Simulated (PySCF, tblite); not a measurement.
# C26H16F5IO4S: electronic excitations, NMR shifts

Aim: compute the electronic excitations, NMR shifts of C26H16F5IO4S (`C=Cc1ccc([I+]c2ccc(Oc3ccccc3)cc2)cc1.O=S(=O)([O-])c1c(F)c(F)c(F)c(F)c1F`).

Computed with tblite 0.8.0 and PySCF 2.14.0 and routines of our own; the level stands in each step. Atoms count from 0.

## 1. The starting structure

53 atoms, charge 0, multiplicity 1; geometry from: force field, distance geometry or constructed start.

## 2. Optimising the geometry with GFN2-xTB

The job: settings as JSON, then the geometry in Å.

```
{"job": {"kind": "relax", "xc": "GFN2-xTB", "basis": "xTB"}, "charge": 0, "multiplicity": 1}
C      8.416900    -0.453200     2.616900
C      7.899900     0.179700     1.550900
C      6.464600     0.199400     1.215700
C      5.448600    -0.113300     2.140000
C      4.101500    -0.071000     1.776000
C      3.742800     0.293000     0.469000
I      1.713000     0.407400    -0.076300
C     -0.316700     0.520400    -0.616500
C     -0.840200     1.707800    -1.129000
C     -2.187100     1.776000    -1.516300
C     -3.016300     0.654200    -1.398500
O     -4.352800     0.755700    -1.811300
C     -5.429200     0.034300    -1.271000
C     -6.514100    -0.262500    -2.106500
C     -7.616300    -0.963500    -1.602200
C     -7.636000    -1.373000    -0.258700
C     -6.559300    -1.064100     0.575000
C     -5.461700    -0.363100     0.074200
C     -2.475600    -0.549000    -0.908800
C     -1.130500    -0.614900    -0.520300
C      4.734700     0.639500    -0.449900
C      6.083900     0.591800    -0.083500
O      3.741300    -1.870200    -2.131700
S      2.314800    -1.576600    -2.295800
O      1.422300    -2.661000    -1.937900
O      1.875700    -0.255000    -1.844300
C      2.176300    -1.417700    -4.054800
C      1.340400    -2.240400    -4.803200
F      0.584100    -3.204800    -4.268700
C      1.274400    -2.070100    -6.180900
F      0.474700    -2.856600    -6.919000
C      2.027400    -1.090400    -6.811700
F      1.955300    -0.936000    -8.144000
C      2.862200    -0.276500    -6.057800
F      3.591100     0.672200    -6.675400
C      2.937500    -0.432800    -4.686200
F      3.753700     0.378600    -4.004100
H      7.802000    -1.009100     3.308200
H      9.481600    -0.435200     2.789500
H      8.592700     0.673600     0.888800
H      5.685200    -0.384400     3.170700
H      3.341400    -0.317000     2.500900
H     -0.206400     2.584600    -1.227800
H     -2.579700     2.703600    -1.911900
H     -6.512600     0.052400    -3.138000
H     -8.451500    -1.198800    -2.253500
H     -8.482400    -1.918900     0.122200
H     -6.582000    -1.365700     1.615400
H     -4.649100    -0.104100     0.746000
H     -3.081400    -1.443000    -0.851900
H     -0.726200    -1.555200    -0.150900
H      4.470500     0.937800    -1.455000
H      6.837300     0.854700    -0.815800
```

Started as:

```console
> OMP_NUM_THREADS=4 python large_run.py task.json out
```

This one command runs all jobs of the session in turn.

The log of the run:

```text
step      E/eV     max force
  0   -3009.76304    4.671
  1   -3010.37848    3.060
  2   -3010.73488    1.976
  3   -3010.98103    1.019
  4   -3011.03216    0.810
  5   -3011.07323    0.574
  6   -3011.12503    0.398
  7   -3011.14075    0.300
  8   -3011.16493    0.292
  9   -3011.18060    0.302
 10   -3011.19326    0.249
 11   -3011.20315    0.230
 12   -3011.21283    0.254
 13   -3011.22227    0.287
 14   -3011.23277    0.277
 15   -3011.24497    0.229
 16   -3011.25957    0.233
 17   -3011.27527    0.262
 18   -3011.29033    0.272
 19   -3011.30444    0.278
 20   -3011.31955    0.276
 21   -3011.33697    0.243
 22   -3011.35470    0.274
 23   -3011.36953    0.226
 24   -3011.38165    0.193
 25   -3011.39234    0.169
 26   -3011.40336    0.182
 27   -3011.41499    0.223
 28   -3011.42554    0.213
 29   -3011.43404    0.165
 30   -3011.44034    0.158
 31   -3011.44502    0.124
 32   -3011.44893    0.118
 33   -3011.45279    0.114
 34   -3011.45809    0.146
 35   -3011.46389    0.151
 36   -3011.47203    0.157
 37   -3011.47934    0.173
 38   -3011.48487    0.113
 39   -3011.48905    0.118
 40   -3011.49299    0.110
 41   -3011.49674    0.131
 42   -3011.50006    0.113
 43   -3011.50294    0.089
 44   -3011.50433    0.066
 45   -3011.50737    0.074
 46   -3011.50819    0.069
 47   -3011.51024    0.063
 48   -3011.51169    0.094
 49   -3011.51328    0.088
 50   -3011.51502    0.103
 51   -3011.51683    0.062
 52   -3011.51836    0.061
 53   -3011.51978    0.066
 54   -3011.52138    0.082
 55   -3011.52315    0.085
 56   -3011.52499    0.086
 57   -3011.52697    0.093
 58   -3011.52925    0.103
 59   -3011.53181    0.085
 60   -3011.53450    0.119
 61   -3011.53696    0.110
 62   -3011.53912    0.096
 63   -3011.54115    0.075
 64   -3011.54320    0.109
 65   -3011.54539    0.129
 66   -3011.54770    0.095
 67   -3011.54999    0.088
 68   -3011.55221    0.091
 69   -3011.55463    0.119
 70   -3011.55738    0.117
 71   -3011.56034    0.087
 72   -3011.56335    0.095
 73   -3011.56642    0.104
 74   -3011.56980    0.138
 75   -3011.57342    0.100
 76   -3011.57679    0.093
 77   -3011.57963    0.102
 78   -3011.58224    0.111
 79   -3011.58484    0.104
 80   -3011.58745    0.105
 81   -3011.58994    0.105
 82   -3011.59257    0.142
 83   -3011.59555    0.131
 84   -3011.59855    0.117
 85   -3011.60113    0.145
 86   -3011.60393    0.140
 87   -3011.60714    0.148
 88   -3011.61088    0.114
 89   -3011.61431    0.110
 90   -3011.61680    0.104
 91   -3011.61853    0.107
 92   -3011.62057    0.099
 93   -3011.62399    0.123
 94   -3011.62705    0.107
 95   -3011.63063    0.148
 96   -3011.63409    0.141
 97   -3011.63822    0.141
 98   -3011.64271    0.155
 99   -3011.64724    0.126
100   -3011.65131    0.116
101   -3011.65488    0.122
102   -3011.65825    0.178
103   -3011.66289    0.142
104   -3011.67109    0.102
105   -3011.67626    0.125
106   -3011.68446    0.203
107   -3011.69136    0.189
108   -3011.69842    0.201
109   -3011.70148    0.208
110   -3011.70953    0.184
111   -3011.71698    0.151
112   -3011.72859    0.183
113   -3011.73598    0.189
114   -3011.74307    0.118
115   -3011.74773    0.143
116   -3011.75082    0.142
117   -3011.75480    0.166
118   -3011.75886    0.142
119   -3011.76304    0.111
120   -3011.76616    0.139
121   -3011.77037    0.096
122   -3011.77401    0.093
123   -3011.77783    0.112
124   -3011.78215    0.133
125   -3011.78767    0.160
126   -3011.79353    0.124
127   -3011.79897    0.114
128   -3011.80369    0.102
129   -3011.80809    0.130
130   -3011.81190    0.124
131   -3011.81553    0.131
132   -3011.81919    0.097
133   -3011.82340    0.091
134   -3011.82570    0.109
135   -3011.82915    0.096
136   -3011.83144    0.082
137   -3011.83387    0.086
138   -3011.83610    0.110
139   -3011.83812    0.090
140   -3011.83967    0.068
141   -3011.84107    0.059
142   -3011.84263    0.099
143   -3011.84447    0.110
144   -3011.84635    0.068
145   -3011.84813    0.092
146   -3011.84992    0.087
147   -3011.85182    0.114
148   -3011.85388    0.086
149   -3011.85575    0.059
150   -3011.85760    0.075
151   -3011.85955    0.118
152   -3011.86165    0.111
153   -3011.86350    0.063
154   -3011.86515    0.060
155   -3011.86671    0.093
156   -3011.86847    0.122
157   -3011.87040    0.098
158   -3011.87256    0.074
159   -3011.87449    0.069
160   -3011.87620    0.089
161   -3011.87800    0.070
162   -3011.87998    0.089
163   -3011.88230    0.103
164   -3011.88485    0.087
165   -3011.88742    0.085
166   -3011.88986    0.099
167   -3011.89227    0.099
168   -3011.89511    0.104
169   -3011.89899    0.102
170   -3011.90206    0.118
171   -3011.90520    0.081
172   -3011.90849    0.108
173   -3011.91126    0.130
174   -3011.91335    0.336
175   -3011.91671    0.081
176   -3011.91969    0.156
177   -3011.92410    0.232
178   -3011.92701    0.207
179   -3011.93040    0.096
180   -3011.93249    0.123
181   -3011.93482    0.161
182   -3011.93682    0.094
183   -3011.93985    0.082
184   -3011.94157    0.074
185   -3011.94374    0.084
186   -3011.94504    0.079
187   -3011.94637    0.071
188   -3011.94789    0.070
189   -3011.94979    0.064
190   -3011.95118    0.081
191   -3011.95209    0.069
192   -3011.95301    0.059
193   -3011.95408    0.068
194   -3011.95492    0.080
195   -3011.95592    0.058
196   -3011.95686    0.061
197   -3011.95773    0.044
198   -3011.95842    0.043
199   -3011.95903    0.042
200   -3011.95965    0.043
201   -3011.96032    0.044
202   -3011.96094    0.080
203   -3011.96160    0.058
204   -3011.96234    0.068
205   -3011.96326    0.050
206   -3011.96425    0.055
207   -3011.96543    0.077
208   -3011.96679    0.105
209   -3011.96871    0.077
210   -3011.97048    0.124
211   -3011.97247    0.066
212   -3011.97404    0.130
213   -3011.97619    0.099
214   -3011.97874    0.165
215   -3011.98279    0.155
216   -3011.98640    0.170
217   -3011.98968    0.106
218   -3011.98323    0.479
219   -3011.99454    0.146
220   -3011.99699    0.076
221   -3012.00250    0.140
222   -3012.00552    0.164
223   -3012.00993    0.124
224   -3012.01397    0.103
225   -3012.01732    0.076
226   -3012.01965    0.086
227   -3012.02130    0.204
228   -3012.02277    0.181
229   -3012.02635    0.097
230   -3012.02807    0.055
231   -3012.03085    0.075
232   -3012.03262    0.102
233   -3012.03481    0.078
234   -3012.03709    0.080
235   -3012.03918    0.103
236   -3012.04105    0.097
237   -3012.04318    0.075
238   -3012.04489    0.086
239   -3012.04599    0.078
240   -3012.04699    0.084
241   -3012.04830    0.068
242   -3012.04990    0.090
243   -3012.05150    0.059
244   -3012.05309    0.055
245   -3012.05422    0.063
246   -3012.05511    0.053
247   -3012.05603    0.056
248   -3012.05699    0.059
249   -3012.05787    0.059
250   -3012.05873    0.071
251   -3012.05956    0.057
252   -3012.06039    0.047
253   -3012.06133    0.054
254   -3012.06229    0.052
255   -3012.06304    0.086
256   -3012.06358    0.049
257   -3012.06419    0.046
258   -3012.06495    0.049
259   -3012.06558    0.035
260   -3012.06614    0.035
261   -3012.06674    0.041
262   -3012.06736    0.037
263   -3012.06797    0.040
264   -3012.06854    0.037
265   -3012.06908    0.036
266   -3012.06955    0.030
267   -3012.06992    0.034
268   -3012.07026    0.031
269   -3012.07064    0.028
270   -3012.07102    0.034
271   -3012.07138    0.034
272   -3012.07172    0.039
273   -3012.07209    0.039
274   -3012.07252    0.038
275   -3012.07307    0.038
276   -3012.07378    0.043
277   -3012.07463    0.049
278   -3012.07559    0.051
279   -3012.07663    0.053
280   -3012.07779    0.056
281   -3012.07918    0.053
282   -3012.08067    0.066
283   -3012.08207    0.065
284   -3012.08348    0.058
285   -3012.08475    0.062
286   -3012.08605    0.069
287   -3012.08720    0.075
288   -3012.08836    0.071
289   -3012.08981    0.063
290   -3012.09153    0.060
291   -3012.09360    0.071
292   -3012.09538    0.069
293   -3012.09690    0.073
294   -3012.09834    0.079
295   -3012.09983    0.076
296   -3012.10125    0.063
297   -3012.10252    0.060
298   -3012.10358    0.055
299   -3012.10452    0.049
300   -3012.10548    0.046
301   -3012.10619    0.045
302   -3012.10676    0.039
303   -3012.10730    0.034
304   -3012.10776    0.034
305   -3012.10821    0.039
306   -3012.10869    0.037
307   -3012.10920    0.034
308   -3012.10970    0.033
309   -3012.11018    0.035
310   -3012.11071    0.039
311   -3012.11139    0.039
312   -3012.11215    0.042
313   -3012.11284    0.032
314   -3012.11337    0.035
315   -3012.11378    0.033
316   -3012.11416    0.040
317   -3012.11458    0.029
318   -3012.11508    0.038
319   -3012.11553    0.036
320   -3012.11602    0.043
321   -3012.11654    0.042
322   -3012.11701    0.037
323   -3012.11748    0.034
324   -3012.11808    0.039
325   -3012.11878    0.052
326   -3012.11952    0.056
327   -3012.12027    0.046
328   -3012.12100    0.053
329   -3012.12171    0.041
330   -3012.12231    0.043
331   -3012.12283    0.030
332   -3012.12329    0.033
333   -3012.12376    0.037
334   -3012.12417    0.031
335   -3012.12457    0.032
336   -3012.12500    0.042
337   -3012.12555    0.036
338   -3012.12625    0.042
339   -3012.12710    0.045
340   -3012.12809    0.055
341   -3012.12923    0.068
342   -3012.13054    0.055
343   -3012.13187    0.058
344   -3012.13312    0.047
345   -3012.13412    0.063
346   -3012.13498    0.059
347   -3012.13571    0.054
348   -3012.13646    0.045
349   -3012.13716    0.039
350   -3012.13782    0.041
351   -3012.13837    0.037
352   -3012.13889    0.033
353   -3012.13943    0.032
354   -3012.14009    0.039
355   -3012.14086    0.046
356   -3012.14169    0.039
357   -3012.14246    0.039
358   -3012.14315    0.048
359   -3012.14380    0.055
360   -3012.14448    0.041
361   -3012.14518    0.041
362   -3012.14574    0.039
363   -3012.14621    0.032
364   -3012.14662    0.032
365   -3012.14702    0.033
366   -3012.14744    0.030
367   -3012.14786    0.028
368   -3012.14826    0.032
369   -3012.14861    0.034
370   -3012.14897    0.035
371   -3012.14935    0.030
372   -3012.14974    0.038
373   -3012.15012    0.034
374   -3012.15046    0.025
375   -3012.15079    0.023
376   -3012.15112    0.027
377   -3012.15142    0.032
378   -3012.15168    0.026
379   -3012.15190    0.024
380   -3012.15212    0.025
381   -3012.15235    0.026
382   -3012.15258    0.025
383   -3012.15278    0.021
384   -3012.15297    0.022
385   -3012.15313    0.018
```

Wall time 38 s (4 threads of Arm Neoverse N1, shared host); peak memory 0.19 GiB.

Step by step:

| step | energy from step 0 (eV) | largest force (eV/Å) |
| --- | --- | --- |
| 0 | 0.0000 | 4.6714 |
| 1 | -0.6154 | 3.0592 |
| 2 | -0.9718 | 1.9760 |
| 3 | -1.2180 | 1.0185 |
| 4 | -1.2691 | 0.8101 |
| 5 | -1.3102 | 0.5740 |
| 6 | -1.3620 | 0.3986 |
| 7 | -1.3777 | 0.2995 |
| 8 | -1.4019 | 0.2922 |
| 41 | -1.7337 | 0.1311 |
| 75 | -1.8104 | 0.1002 |
| 109 | -1.9384 | 0.2071 |
| 143 | -2.0814 | 0.1102 |
| 177 | -2.1611 | 0.2322 |
| 211 | -2.2094 | 0.0663 |
| 245 | -2.2912 | 0.0628 |
| 279 | -2.3136 | 0.0532 |
| 313 | -2.3498 | 0.0313 |
| 347 | -2.3727 | 0.0545 |
| 381 | -2.3893 | 0.0262 |
| 382 | -2.3895 | 0.0247 |
| 383 | -2.3897 | 0.0209 |
| 384 | -2.3899 | 0.0222 |
| 385 | -2.3901 | 0.0181 |

Close pairs (by a distance rule), those that changed most:

| bond | before (Å) | after (Å) | change (Å) |
| --- | --- | --- | --- |
| I6–O25 | 1.895 | 2.594 | +0.699 |
| S23–C26 | 1.772 | 1.851 | +0.079 |
| C10–O11 | 1.402 | 1.356 | -0.047 |
| O22–S23 | 1.466 | 1.427 | -0.038 |
| C5–I6 | 2.105 | 2.133 | +0.028 |
| I6–C7 | 2.103 | 2.127 | +0.023 |
| C4–C5 | 1.403 | 1.380 | -0.023 |
| C8–C9 | 1.403 | 1.380 | -0.023 |

The next job starts from the end point, and lists it.

## 3. Infrared spectrum with GFN2-xTB

The job: settings as JSON, then the geometry in Å.

```
{"job": {"kind": "ir", "xc": "GFN2-xTB", "basis": "xTB"}, "charge": 0, "multiplicity": 1}
C      8.415127    -1.555300     0.683319
C      7.876414    -0.342433     0.656306
C      6.465064    -0.021387     0.830163
C      5.527440    -0.950577     1.286034
C      4.193607    -0.614170     1.409962
C      3.798283     0.663236     1.068505
I      1.735722     1.201195     1.147653
C      0.046095     0.985204    -0.125800
C     -0.119954     1.855413    -1.186832
C     -1.164245     1.645216    -2.063996
C     -2.036327     0.570900    -1.875045
O     -2.969754     0.369410    -2.837279
C     -4.114458    -0.356293    -2.552576
C     -4.555273    -1.267366    -3.502413
C     -5.724825    -1.971398    -3.279362
C     -6.456583    -1.764184    -2.121984
C     -6.021063    -0.839890    -1.187077
C     -4.850813    -0.133421    -1.395665
C     -1.862191    -0.280134    -0.783371
C     -0.815439    -0.071689     0.093471
C      4.696327     1.617505     0.631364
C      6.027757     1.269406     0.523267
O      3.587931    -1.206069    -1.847992
S      2.436612    -0.519703    -1.357037
O      1.871335    -1.045317    -0.119446
O      2.535872     0.933758    -1.305185
C      1.136653    -0.838825    -2.634996
C      0.229219    -1.875455    -2.515697
F      0.244315    -2.678203    -1.453337
C     -0.734612    -2.115077    -3.495240
F     -1.615452    -3.109754    -3.349200
C     -0.781667    -1.305863    -4.624583
F     -1.698102    -1.523900    -5.568185
C      0.132996    -0.267459    -4.765710
F      0.090434     0.511949    -5.848762
C      1.085068    -0.050182    -3.770547
F      1.947557     0.948632    -3.936959
H      7.834677    -2.446447     0.844890
H      9.470428    -1.701068     0.530333
H      8.512042     0.513142     0.465165
H      5.839088    -1.949252     1.548223
H      3.468051    -1.339700     1.740587
H      0.574092     2.665708    -1.338631
H     -1.316860     2.295220    -2.910901
H     -3.985324    -1.411214    -4.406024
H     -6.059247    -2.687258    -4.014337
H     -7.367769    -2.316933    -1.950212
H     -6.593417    -0.661437    -0.289167
H     -4.510927     0.594625    -0.673765
H     -2.528246    -1.117539    -0.638537
H     -0.649817    -0.746147     0.917496
H      4.356243     2.605363     0.364082
H      6.738644     2.004886     0.175483
```

The log of the run:

```text
mode    cm-1     km/mol
  1       8.2      0.77
  2      13.9      0.13
  3      18.7      0.09
  4      21.9      0.04
  5      28.9      0.15
  6      34.2      0.29
  7      39.8      0.72
  8      46.8      0.48
  9      50.0      0.29
 10      56.6      0.32
 11      62.2      2.30
 12      73.5      0.70
 13      90.2      4.57
 14     106.6     16.64
 15     109.5      0.24
 16     124.7      1.29
 17     128.5      8.91
 18     146.4      1.99
 19     151.5      3.23
 20     161.0      5.60
 21     169.6      2.99
 22     179.0     14.40
 23     185.5      1.60
 24     190.7      3.36
 25     221.2      3.14
 26     229.2      4.26
 27     242.9      0.32
 28     250.4      2.28
 29     254.0     20.78
 30     255.3      3.93
 31     273.5      1.22
 32     275.3      6.14
 33     295.4      1.61
 34     308.4      6.60
 35     314.9      0.21
 36     335.8      9.11
 37     346.8      1.23
 38     370.6      0.25
 39     373.2     12.29
 40     376.7      4.08
 41     383.3      0.32
 42     405.4      0.04
 43     417.9      0.05
 44     426.0      4.99
 45     436.5     22.62
 46     462.5      9.79
 47     464.9     26.12
 48     472.1      4.69
 49     484.6     43.86
 50     485.8     39.85
 51     509.8     74.66
 52     542.9    416.11
 53     558.2     10.52
 54     567.5      7.23
 55     569.2      1.85
 56     580.4      1.46
 57     582.5     17.59
 58     587.6      0.27
 59     594.3      1.17
 60     595.4      0.69
 61     607.7      4.22
 62     619.0      1.75
 63     639.2     20.72
 64     656.1     17.92
 65     668.3      6.47
 66     696.7      7.35
 67     701.4      3.15
 68     758.6     29.16
 69     790.5     14.45
 70     792.3     32.10
 71     798.9      0.38
 72     808.1     22.30
 73     817.5     29.48
 74     848.5      0.21
 75     854.9      1.84
 76     862.7     23.96
 77     877.1      0.07
 78     897.3     14.60
 79     899.1      4.70
 80     901.5      0.29
 81     902.7      0.08
 82     911.6      0.55
 83     913.3      0.39
 84     929.5      0.29
 85     931.8      0.02
 86     960.2    168.96
 87     974.1     40.35
 88     981.9     26.24
 89     986.0    106.36
 90     991.5    116.93
 91    1008.7     19.71
 92    1028.1      4.68
 93    1061.9    246.28
 94    1078.0      3.42
 95    1083.8      6.19
 96    1090.2     38.73
 97    1091.0    128.65
 98    1115.8      1.58
 99    1117.4     17.50
100    1123.0      9.01
101    1137.3      3.96
102    1170.1     72.71
103    1177.0     38.88
104    1180.8     15.35
105    1186.1      8.55
106    1205.4     34.14
107    1212.4     54.42
108    1225.1      5.19
109    1238.2    528.69
110    1247.5     58.84
111    1256.6    416.73
112    1256.9      8.65
113    1274.6      1.42
114    1291.8     12.24
115    1305.9      1.35
116    1319.0      7.00
117    1329.6      7.54
118    1335.4      2.12
119    1395.5      6.77
120    1396.6      2.95
121    1403.1      0.62
122    1411.5      0.01
123    1439.2      1.41
124    1444.7    255.18
125    1451.2      6.75
126    1459.5    365.07
127    1463.7     94.62
128    1473.7    192.15
129    1548.1     44.11
130    1566.6      8.30
131    1569.5     72.63
132    1571.6     71.18
133    1572.7      1.99
134    1575.9      6.69
135    1590.3      4.81
136    1596.4     25.89
137    1674.4      2.65
138    3054.2     22.99
139    3081.6     14.33
140    3082.7      6.01
141    3088.8     18.81
142    3095.4     38.23
143    3096.5      8.03
144    3100.9      5.79
145    3102.5     46.52
146    3103.2      3.60
147    3108.0      2.78
148    3112.6      0.81
149    3115.9      0.20
150    3117.6     12.32
151    3118.3      0.18
152    3121.7      6.93
153    3141.0     41.33
```

It took 24 s on 4 threads of Arm Neoverse N1, shared host; peak memory 0.19 GiB.

Which atoms move in the most intense modes:

| cm⁻¹ | km/mol | atoms |
| --- | --- | --- |
| 543 | 416.1 | S23 45 %, O24 15 %, O25 15 % |
| 960 | 169.0 | C31 19 %, C26 13 %, F30 12 %, F34 12 % |
| 1062 | 246.3 | F32 20 %, C26 17 %, C29 14 %, C31 14 % |
| 1238 | 528.7 | O22 45 %, S23 38 % |
| 1257 | 416.7 | C10 28 %, O11 19 %, H50 15 % |
| 1445 | 255.2 | C10 18 %, C8 15 %, C19 14 % |
| 1460 | 365.1 | C29 19 %, C27 16 %, C35 15 %, C33 15 % |
| 1474 | 192.2 | C31 33 %, C33 22 %, C29 18 % |

(Continued in part 2 of 2.)
